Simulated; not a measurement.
Debugging a ladder of methods at one geometry of CH6GeO2Si, SMILES [OH][GeH]1[CH2]O[SiH2]1 (unnamed code's Python interface).

`methods_ch6geo2si.py`:
```python
"""One geometry of CH6GeO2Si, method by method."""

from pathlib import Path

import dft
from ase import Atoms
import numpy as np

atoms = Atoms(["O", "Ge", "C", "O", "Si", "H", "H", "H", "H", "H", "H"], positions=[
    (-1.8023, 1.2558, 0.2635),
    (-0.1211, 0.881, 0.3947),
    (0.1103, -0.9597, 1.0097),
    (0.6542, -1.679, -0.1177),
    (0.5862, -0.4301, -1.2941),
    (-1.8838, 1.9911, -0.4737),
    (0.8751, 1.9568, 0.9677),
    (-0.7746, -1.3638, 1.394),
    (0.9232, -0.9762, 1.8591),
    (1.9512, -0.1008, -1.6962),
    (-0.4531, -0.6319, -2.2862),
])
ch6geo2si = dft.Crystal.molecule_from_ase(atoms)

base = ch6geo2si.calculation().basis("def2-SVP")

print("functional    E (Ha)        dipole (D)   HOMO (eV)  LUMO (eV)")
for name in ["pbe0", "r2scan0", "b3lyp", "lda"]:
    r = base.functional(name).forces().orbitals().run(runs_dir="runs").report
    lines = Path(r["orbitals_path"]).read_text().splitlines()
    field_of = lambda key: [line.split("=")[1].strip() for line in lines if line.startswith(key)]
    orbitals = [(27.211386 * float(e), s, float(n)) for e, s, n in zip(field_of("Ene="), field_of("Spin="), field_of("Occup="))]
    homo = max(e for e, _, n in orbitals if n > 0.5)
    lumo = min(e for e, _, n in orbitals if n < 0.5)
    dipole = 4.803205 * np.linalg.norm(r["charge_distribution"]["dipole_moment_e_ang"])
    print(f"{name:10s} {r['free_energy_ev'] / 27.211386246:14.6f} {dipole:9.3f} {homo:11.3f} {lumo:10.3f}")
```

```console
$ python methods_ch6geo2si.py
Traceback (most recent call last):
  File "methods_ch6geo2si.py", line 24, in <module>
    base = ch6geo2si.calculation().basis("def2-SVP")
  ...
dft.errors.InputError: .basis: cutoff (an energy: a number in eV, or e.g. 30 * az.Ry) is a number, got 'def2-SVP'
```
(Library frames cut from the traceback.)

Why does it end like this?

The fault: the basis name must go under gaussian=. Mended:

```diff
--- before
+++ after
@@ -23,3 +23,3 @@
 
-base = ch6geo2si.calculation().basis("def2-SVP")
+base = ch6geo2si.calculation().basis(gaussian="def2-SVP")
```

With that change:

```console
$ python methods_ch6geo2si.py
functional    E (Ha)        dipole (D)   HOMO (eV)  LUMO (eV)
pbe0         -2557.549193     2.454      -6.848     -0.186
r2scan0      -2557.958028     2.520      -7.020     -0.005
b3lyp        -2558.201851     2.411      -6.623     -0.407
lda          -2552.363276     2.296      -5.769     -1.282
```

Caveats:
- Total energies depend on the basis set; only differences at equal settings carry meaning.
- The geometry is a force-field or estimated start, not a minimum of this method, and the basis set is short of its limit. A lower total doesn't mark the better method: functionals have no common bound, and MP2 and coupled cluster aren't variational.
- b3lyp holds the VWN-RPA fit, as in Gaussian; the form of ORCA and Turbomole is b3lyp5.
- Levels such as HOMO and LUMO are orbital energies: with these approximate functionals they aren't the ionisation energy and electron affinity, and their gap isn't the fundamental gap.
- Run time: 37 s on 1 thread of Arm Neoverse V1, with other jobs on the host, peak memory 0.39 GiB.
